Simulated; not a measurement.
**BeH2: properties of a relaxed candidate**

Aim: for this structure of BeH2, get the carriers' masses and see how the gap depends on the functional.

Program: an electronic-structure code. Level of theory: DFT PBE, scalar-relativistic, plane waves, PAW, unless a step names another level. These are calculated values, not measurements.

1 further run of the same task is left out (set aside as unsound or not needed).

### Step 1. Starting point

Symmetry: Pmma, No. 51, orthorhombic system. The conventional cell has a = 4.514 Å, b = 6.338 Å, c = 7.010 Å, α = 90.00°, β = 90.00°, γ = 90.00°. Around Be (site symmetry m) lie 4 H at 1.41 to 1.42 Å. Around Be (site symmetry mm2) lie 4 H at 1.41 to 1.42 Å. H (site symmetry 2) has 2 Be at 1.42 Å as nearest neighbours. Around H (site symmetry mm2) lie 2 Be at 1.41 Å. Around H (site symmetry m) lie 2 Be at 1.42 Å. Around H (site symmetry 2/m) lie 2 Be at 1.41 Å.

Structure file:

```xyz
18
Lattice="4.5135 0.0000 0.0000 0.0000 6.3381 0.0000 0.0000 0.0000 7.0101" Properties=species:S:1:pos:R:3 pbc="T T T"
Be    3.3851    1.8100    0.7018
Be    1.1284    4.5281    6.3083
Be    1.1284    1.8100    6.3083
Be    3.3851    4.5281    0.7018
Be    1.1284    0.0000    4.3430
Be    3.3851    0.0000    2.6671
H     0.0000    1.3157    0.0000
H     2.2568    1.3157    0.0000
H     3.3851    3.1691    1.0875
H     3.3851    1.2548    2.0076
H     1.1284    3.1691    5.9226
H     2.2568    5.0224    0.0000
H     0.0000    5.0224    0.0000
H     1.1284    5.0833    5.0025
H     1.1284    1.2548    5.0025
H     3.3851    5.0833    2.0076
H     2.2568    0.0000    3.5050
H     0.0000    0.0000    3.5050
```

It is the end of an earlier relaxation with the same method, from a generated guess; it needn't be the stable form of this composition. At a tolerance of 0.02 Å it has space group Pmma (No. 51); it has 11.14 Å³/atom, an uncorrected energy of -0.02 eV/atom over the elements and, on its mesh, gap 5.81 eV.

### Step 2. Seeking the band edges over the whole zone

input.yaml reads:

```yaml
crystal:
  lattice:
    - [4.5135312458, 0.0, 0.0]
    - [0.0, 6.3381122375, 0.0]
    - [0.0, 0.0, 7.0100607904]
  atoms:
    - { symbol: Be, position: [0.75, 0.2855791426, 0.1001078468] }
    - { symbol: Be, position: [0.25, 0.7144208574, 0.8998921532] }
    - { symbol: Be, position: [0.25, 0.2855791426, 0.8998921532] }
    - { symbol: Be, position: [0.75, 0.7144208574, 0.1001078468] }
    - { symbol: Be, position: [0.25, 0.0, 0.6195341517] }
    - { symbol: Be, position: [0.75, 0.0, 0.3804658483] }
    - { symbol: H, position: [0.0, 0.2075800361, 0.0] }
    - { symbol: H, position: [0.5, 0.2075800361, 0.0] }
    - { symbol: H, position: [0.75, 0.5, 0.1551284915] }
    - { symbol: H, position: [0.75, 0.1979845463, 0.2863825519] }
    - { symbol: H, position: [0.25, 0.5, 0.8448715085] }
    - { symbol: H, position: [0.5, 0.7924199639, 0.0] }
    - { symbol: H, position: [0.0, 0.7924199639, 0.0] }
    - { symbol: H, position: [0.25, 0.8020154537, 0.7136174481] }
    - { symbol: H, position: [0.25, 0.1979845463, 0.7136174481] }
    - { symbol: H, position: [0.75, 0.8020154537, 0.2863825519] }
    - { symbol: H, position: [0.5, 0.0, 0.5] }
    - { symbol: H, position: [0.0, 0.0, 0.5] }
basis:
  ecutwfc: 420
kpoints:
  mp_grid: { grid: [6, 4, 4] }
  band_path: { path: [VBM, CBM], npoints: 2 }
hamiltonian:
  xc: pbe
scf:
  occupations: { method: gaussian, width: 0.02 }
output:
  forces: false
  stress: false
  eigenvalues: true
checkpoint:
  read: start.run
  write: ck
  compress: false
  write_wavefunctions: false
  write_every: 100000
```

On the command line:

```
$ dft run input.yaml --threads 1 --pin off --max-ram 2560MiB --backend cpu --events-out ev --progress --plain --runs-dir out
```

Log, shortened:

```text
[...]
SCF converged after 3 iterations
Free energy (F): -747.410987 eV
[...]
E sigma→0 (E₀):  -747.410987 eV
Fermi energy:    -0.630855 eV
[...]
--- Band table (eV; the first three rows and the last of 36) ---
[...]
```

Wall time 33 s (1 thread of Intel Xeon Platinum 8488C (Sapphire Rapids), shared host); peak memory 0.48 GiB.

start.run is the saved state of the run that this one goes on from.

### Step 3. Levels beside the edges

input.yaml, as its differences from that of step 2:

```diff
@@ -28,3 +28,2 @@
   mp_grid: { grid: [6, 4, 4] }
-  band_path: { path: [VBM, CBM], npoints: 2 }
 hamiltonian:
@@ -37,2 +36,35 @@
   eigenvalues: true
+  eigenstates:
+    kpoints:
+      - [-0.010417, -0.5, 0.0]
+      - [0.003950016, -0.5, 0.0]
+      - [-0.024784016, -0.5, 0.0]
+      - [-0.010417, -0.479825162, 0.0]
+      - [-0.010417, -0.520174838, 0.0]
+      - [-0.010417, -0.5, 0.022313717]
+      - [-0.010417, -0.5, -0.022313717]
+      - [-0.000257985, -0.485734235, 0.0]
+      - [-0.020576015, -0.514265765, 0.0]
+      - [-0.000257985, -0.5, 0.01577818]
+      - [-0.020576015, -0.5, -0.01577818]
+      - [-0.010417, -0.485734235, 0.01577818]
+      - [-0.010417, -0.514265765, -0.01577818]
+      - [-0.002122199, -0.488352052, 0.01288283]
+      - [-0.018711801, -0.511647948, -0.01288283]
+      - [0.0, 0.0, 0.5]
+      - [0.014367016, 0.0, 0.5]
+      - [-0.014367016, 0.0, 0.5]
+      - [0.0, 0.020174838, 0.5]
+      - [0.0, -0.020174838, 0.5]
+      - [0.0, 0.0, 0.522313717]
+      - [0.0, 0.0, 0.477686283]
+      - [0.010159015, 0.014265765, 0.5]
+      - [-0.010159015, -0.014265765, 0.5]
+      - [0.010159015, 0.0, 0.51577818]
+      - [-0.010159015, 0.0, 0.48422182]
+      - [0.0, 0.014265765, 0.51577818]
+      - [0.0, -0.014265765, 0.48422182]
+      - [0.008294801, 0.011647948, 0.51288283]
+      - [-0.008294801, -0.011647948, 0.48711717]
+    e_range: [-7.311766, 7.311766]
 checkpoint:
```

On the command line:

```
$ dft run input.yaml --threads 1 --pin off --max-ram 2560MiB --backend cpu --events-out ev --progress --plain --runs-dir out
```

Log:

```text
[... 31 lines left out ...]
SCF 1 converged in 3 iterations: F = -747.410987 eV  dr2 = 1.44e-10
NSCF: frozen V_eff on 30 k-points
SCF converged after 3 iterations
Free energy (F): -747.410987 eV
Harris-Foulkes:  -747.410987 eV  (|F-HF|=7.79e-11)
Internal energy: -747.410987 eV  (E = F + TS)
E sigma→0 (E₀):  -747.410987 eV
Fermi energy:    -0.630855 eV
--- Per-component energies (eV) ---
  E_band       = -130.400571
  E_kinetic    = 285.512520
  E_local      = -483.786889  (includes V_loc(G=0)·N_el)
  E_nonlocal   = 47.520483
  E_hartree    = 148.320409
  E_xc         = -223.173912
  E_vxc        = -259.035019  (∫ρ·V_xc dr)
  E_paw        = -364.339477  (= ΣΔE_a)
  E_vpaw       = -17.236430  (= ΣTr[D̂ρ^β])
  E_aug_tail   = -0.016205  (compensation charges beyond the density's cutoff)
  E_ewald      = -157.447917
  E_smearing   = -0.000000  (= −TS)
  E_closure    = -0.000000  (closes the sum)
  Σ components = -747.410987   (vs F -747.410987, Δ=0.00e0)
--- Band table (eV; the first three rows and the last of 36) ---
  k-point 0: bands = ["-8.9756", "-7.1896", "-6.9701", "-6.7874", "-5.3302", "-4.9099", "-4.5551", "-4.3973", "-4.3108", "-3.7246", "-3.7067", "-3.6489", "2.4997", "3.4197", "3.6780", "3.9937", "4.5621", "4.5826", "4.6821", "4.9265", "5.0224", "5.3601", "6.0224", "6.3124", "6.7177", "6.8589", "7.1016", "7.9196", "8.5559", "8.9688"]
  k-point 1: bands = ["-8.8958", "-7.6721", "-6.9457", "-6.1999", "-5.3341", "-5.0996", "-4.6522", "-4.5259", "-4.1187", "-3.7060", "-3.6947", "-3.6569", "2.3785", "3.5044", "3.9727", "4.0929", "4.2972", "4.4195", "4.7138", "4.8860", "5.3172", "5.9040", "6.1224", "6.1845", "6.1926", "6.4631", "7.0336", "7.8067", "7.8401", "9.1242"]
  k-point 2: bands = ["-8.7853", "-7.9751", "-6.9198", "-5.6240", "-5.4458", "-5.2384", "-4.9739", "-4.4934", "-3.9789", "-3.7437", "-3.7056", "-3.6136", "2.2750", "3.6639", "3.8132", "4.2392", "4.6086", "4.6733", "4.7293", "4.8945", "5.0077", "5.6082", "5.9390", "6.0760", "6.1387", "7.1881", "7.2366", "7.3278", "7.3368", "8.6398"]
  k-point 35: bands = ["-7.2816", "-7.2816", "-7.2327", "-7.2327", "-5.9248", "-5.9248", "-4.6569", "-4.6569", "-3.9331", "-3.9331", "-3.8389", "-3.8389", "3.5095", "3.5095", "3.5135", "3.5135", "3.5822", "3.5822", "4.6664", "4.6664", "6.4823", "6.4823", "6.9233", "6.9233", "7.6546", "7.6546", "8.2161", "8.2161", "9.0291", "9.0291"]
```

It took 20 s on 1 thread of Intel Xeon Platinum 8488C (Sapphire Rapids), shared host; peak memory 0.48 GiB.

The search puts the valence top at k = (-0.010, -0.500, 0.000) and the conduction bottom at (0.000, 0.000, 0.500), 5.81 eV apart.

Curvature masses (electron masses; step 0.02 1/Å; n/a where the band is flat or the point is no extremum):

```
 carrier  band     x     y     z  [110]  [101]  [011]  [111]
    hole    12   n/a  0.68  1.99   1.34   3.81   1.11   1.60
    hole    11  2.33  3.20  0.64   2.69   1.03   0.98   1.25
electron    13  0.36  1.16  1.62   0.55   0.59   1.35   0.70
```

[end of part 1 of 3]
